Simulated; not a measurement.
# The Rb atom: HSE06 and PBE0 beside PBE

How do the levels and moments change when part of the exchange is made exact, and what does it cost? PBE is run first for comparison.

Computed with an electronic-structure code (DFT, plane waves (420 eV) with PBE-made PAW files, scalar-relativistic; functionals as named at each step, unless a step says otherwise).

**1. Starting point**

The box measures 14.0 × 14.4 × 14.8 Å; its three sides differ, so that it imposes no cubic symmetry.

Coordinates:

```xyz
1
Lattice="14.0000 0.0000 0.0000 0.0000 14.4000 0.0000 0.0000 0.0000 14.8000" Properties=species:S:1:pos:R:3 pbc="T T T"
Rb    7.0000    7.2000    7.4000
```

**2. PBE**

The run with PBE.

File input.yaml:

```yaml
crystal:
  lattice:
    - [14.0, 0.0, 0.0]
    - [0.0, 14.4, 0.0]
    - [0.0, 0.0, 14.8]
  atoms:
    - { symbol: Rb, position: [0.5, 0.5, 0.5], spin: 0.993 }
  symmetry: { detect: false, time_reversal: true }
hamiltonian:
  xc: pbe
  pseudopotentials:
    kind: paw
    paw:
      Rb: "pseudopotentials/Rb.paw"
basis:
  ecutwfc: 420
  fft_grid_basis: typed
kpoints:
  mp_grid: { grid: [1, 1, 1], shift: [0, 0, 0] }
magnetization:
  spin_polarized: true
scf:
  occupations: { method: fermi_dirac, width: 0.01 }
```

Started as:

```sh
$ dft run input.yaml --threads 4 --pin off --max-ram 10240MiB --backend cpu --events-out ev --progress --plain --runs-dir out
```

What it wrote, shortened:

```text
Warning: RAYON_NUM_THREADS=4 ignored (pool sized by the plan → 4); use --threads N
[...]
Pseudopotentials: kind: paw
Pseudopotential: Rb, paw, valence charge 9, recommended cutoff 420 eV (normal), <dir>
Functional definition: PBE
[...]
Crystal: 1 atoms, lattice volume = 2983.680 Å³
Basis set: ecut = 420 eV, 58327 PW (Γ)
Bands: 9, of which v1, the nominal top of the filled ones, is band 5 counted from 1 (4 counted from 0)
Symmetry: 1 space group operations
k-points: 1
[...]
Starting moments: Σ|m| = 0.993 μB on 1 of 1 site
[...]
SCF iter   1: F=—  HF=-3266.331335 eV  |F-HF|=—  |Δ(HF+E_count)|=         —  Δρ=2.99e-3 (↑2.99e-3 ↓2.70e-3)  dr2=6.28e-3  dr2_m=2.21e-1  M=0.997 μB ∫|m|=0.997 μB  β_m=0.30  ethr=7.51e-5  ⟨swp⟩=3.0  Hψ=230  notcnv=0
[...]
spin=Collinear: Resta preconditioning applied to the charge; magnetization (m = ρ↑ − ρ↓) channel mixes plain (no charge-response kernel on spin).
[...]
spin-set hold released at iteration 2 (site moments show no strong build): the magnetisation degrees of freedom join the quasi-Newton model from the next iteration; the mixer history was kept
[...]
SCF iter  11: F=-3266.576631 eV  HF=-3266.576631 eV  |F-HF|=1.77e-11  |Δ(HF+E_count)|=  7.82e-11  Δρ=9.91e-9 (↑9.91e-9 ↓8.70e-9)  dr2=1.94e-11  dr2_m=4.55e-14  M=1.000 μB ∫|m|=1.002 μB  ethr=1.00e-12  ⟨swp⟩=1.0  Hψ=50  notcnv=0
[...]
iteration 11: the least curvature of the free energy that was read at this close is 0.646 (0.917 in the run's own bands): not negative
SCF converged after 11 iterations
an eigenvalue changed by more than its tolerance at an iteration that met the thresholds in force, so the SCF went on 2 times, its first undamped step at iteration 10: the last check found none over its tolerance
Magnetization: 1.0000 μB (5.0000 up, 4.0000 down)
Absolute magnetization: 1.0054 μB (∫|ρ↑−ρ↓|, with the PAW one-centre terms)
Spin contamination: 0.0001 ħ² per cell (⟨S²⟩ above its minimum at these occupations)
Per-site moments (μB) at R_I (Å): [(0.9925955494939603, 5.775)]
Free energy (F): -3266.576631 eV
[...]
E sigma→0 (E₀):  -3266.576631 eV
Fermi energy:    -1.858869 eV
[...]
--- Band table (eV) ---
  k-point 0 ↑: bands = ["-31.7098", "-15.8022", "-15.8022", "-15.8021", "-2.2884", "-0.7206", "-0.7130", "-0.7039", "-0.2482"]
[...]
```

It took 10 s on 4 threads of Arm Neoverse V1, shared host; peak memory 1.5 GiB.

**3. HSE06**

The run with HSE06.

Changes to input.yaml since step 2:

```diff
@@ -9,3 +9,3 @@
 hamiltonian:
-  xc: pbe
+  xc: hse06
   pseudopotentials:
```

Started as:

```sh
$ dft run input.yaml --threads 4 --pin off --max-ram 10240MiB --backend cpu --events-out ev --progress --plain --runs-dir out
```

What it wrote, shortened:

```text
Warning: RAYON_NUM_THREADS=4 ignored (pool sized by the plan → 4); use --threads N
[...]
[... 2 set-up lines as earlier in the session ...]
Functional definition: HSE06
[...]
Crystal: 1 atoms, lattice volume = 2983.680 Å³
Basis set: ecut = 420 eV, 58327 PW (Γ)
Bands: 9, of which v1, the nominal top of the filled ones, is band 5 counted from 1 (4 counted from 0)
[... 1 set-up line as earlier in the session ...]
k-points: 1
[...]
Starting moments: Σ|m| = 0.993 μB on 1 of 1 site
[...]
SCF iter   1: F=—  HF=-3266.333199 eV  |F-HF|=—  |Δ(HF+E_count)|=         —  Δρ=3.03e-3 (↑3.03e-3 ↓2.66e-3)  dr2=9.45e-3  dr2_m=2.21e-1  M=0.997 μB ∫|m|=0.997 μB  β_m=0.30  ethr=6.70e-5  ⟨swp⟩=20.0  Hψ=217  notcnv=2  reapply=2
[...]
this state was not tested for a lower state beside it, because the functional holds exact exchange (a hybrid, or Hartree-Fock), whose exchange loop this test does not read (fock_operator); the stability check (scf.self_checks: high) cannot read this state: a pseudopotential is PAW: the [...]
hybrid SCF converged: 2 outer / 6 inner (+8 warm-up), last move |dexx| = 1.18e-8 eV, tail = 3.03e-8 eV
Magnetization: 1.0000 μB (5.0000 up, 4.0000 down)
Absolute magnetization: 1.0056 μB (∫|ρ↑−ρ↓|, with the PAW one-centre terms)
Spin contamination: 0.0002 ħ² per cell (⟨S²⟩ above its minimum at these occupations)
Per-site moments (μB) at R_I (Å): [(0.9925585925014699, 5.775)]
Free energy (F): -3269.063146 eV
Frozen-core exchange: fock
[...]
E sigma→0 (E₀):  -3269.063146 eV
Fermi energy:    -1.787441 eV
[...]
--- Band table (eV) ---
  k-point 0 ↑: bands = ["-34.2731", "-17.1688", "-17.1687", "-17.1686", "-2.3855", "-0.6723"]
[...]
  guard bands above this table: 3 of the run's 9 bands. The solve was not asked for them (output.publish_guard_bands: true or output.eigenvalues: true publishes all)
```

Wall time 10 s (4 threads of Arm Neoverse V1, shared host); peak memory 1.6 GiB.

**4. PBE0**

The run with PBE0.

Changes to input.yaml since step 3:

```diff
@@ -9,3 +9,3 @@
 hamiltonian:
-  xc: hse06
+  xc: pbe0
   pseudopotentials:
```

Started as:

```sh
$ dft run input.yaml --threads 4 --pin off --max-ram 10240MiB --backend cpu --events-out ev --progress --plain --runs-dir out
```

What it wrote, shortened:

```text
Warning: RAYON_NUM_THREADS=4 ignored (pool sized by the plan → 4); use --threads N
[...]
[... 2 set-up lines as earlier in the session ...]
Functional definition: PBE0
[...]
Crystal: 1 atoms, lattice volume = 2983.680 Å³
Basis set: ecut = 420 eV, 58327 PW (Γ)
Bands: 9, of which v1, the nominal top of the filled ones, is band 5 counted from 1 (4 counted from 0)
[... 1 set-up line as earlier in the session ...]
k-points: 1
[...]
Starting moments: Σ|m| = 0.993 μB on 1 of 1 site
[...]
SCF iter   1: F=—  HF=-3266.333105 eV  |F-HF|=—  |Δ(HF+E_count)|=         —  Δρ=3.03e-3 (↑3.03e-3 ↓2.66e-3)  dr2=9.31e-3  dr2_m=2.21e-1  M=0.997 μB ∫|m|=0.997 μB  β_m=0.30  ethr=6.62e-5  ⟨swp⟩=20.0  Hψ=217  notcnv=2  reapply=2
[...]
this state was not tested for a lower state beside it, because the functional holds exact exchange (a hybrid, or Hartree-Fock), whose exchange loop this test does not read (fock_operator); the stability check (scf.self_checks: high) cannot read this state: a pseudopotential is PAW: the [...]
hybrid SCF converged: 2 outer / 6 inner (+8 warm-up), last move |dexx| = 2.52e-8 eV, tail = 4.57e-8 eV
Magnetization: 1.0000 μB (5.0000 up, 4.0000 down)
Absolute magnetization: 1.0057 μB (∫|ρ↑−ρ↓|, with the PAW one-centre terms)
Spin contamination: 0.0002 ħ² per cell (⟨S²⟩ above its minimum at these occupations)
Per-site moments (μB) at R_I (Å): [(0.9924741685094018, 5.775)]
Free energy (F): -3268.897562 eV
Frozen-core exchange: fock
[...]
E sigma→0 (E₀):  -3268.897562 eV
Fermi energy:    -1.822715 eV
[...]
--- Band table (eV) ---
  k-point 0 ↑: bands = ["-34.6952", "-17.5746", "-17.5746", "-17.5744", "-2.7182", "-0.4016"]
[...]
  guard bands above this table: 3 of the run's 9 bands. The solve was not asked for them (output.publish_guard_bands: true or output.eigenvalues: true publishes all)
```

Run time: 9.4 s. Hardware: 4 threads of Arm Neoverse V1, shared host; peak memory 1.6 GiB.

**5. The functionals compared**

```
functional  gap between levels  Fermi energy (eV)        magnetic state  SCF cycles  exchange loops  CPU time
       PBE             0.86 eV             -1.859  total moment 1.00 μB          11               -      38 s
     HSE06             1.20 eV             -1.787  total moment 1.00 μB          14               2      34 s
      PBE0             1.79 eV             -1.823  total moment 1.00 μB          14               2      31 s
```

**6. Outcome**

| quantity | value |
| --- | --- |
| PBE: gap | 0.86 eV |
| PBE: magnetic state | total moment 1.00 μB |
| HSE06: gap | 1.20 eV |
| HSE06: magnetic state | total moment 1.00 μB |
| HSE06: SCF cycles, exchange loops | 14, 2 |
| HSE06: CPU time over that of PBE | 0.89 |
| PBE0: gap | 1.79 eV |
| PBE0: magnetic state | total moment 1.00 μB |
| PBE0: SCF cycles, exchange loops | 14, 2 |
| PBE0: CPU time over that of PBE | 0.82 |
| HSE06: above the element's usual form (bcc) | 0.74 eV/atom |

In words: Exact exchange widens the gap from 0.86 eV (PBE) to 1.20 eV (HSE06). HSE06 and PBE took about the same CPU time here. PBE0 gives a gap of 1.79 eV. The exchange operator of HSE06 was renewed in 2 outer loops. The atom lies 0.74 eV above the element's usual form under HSE06 (from a run of its own). The total energies in the logs cannot be compared from one functional to another.
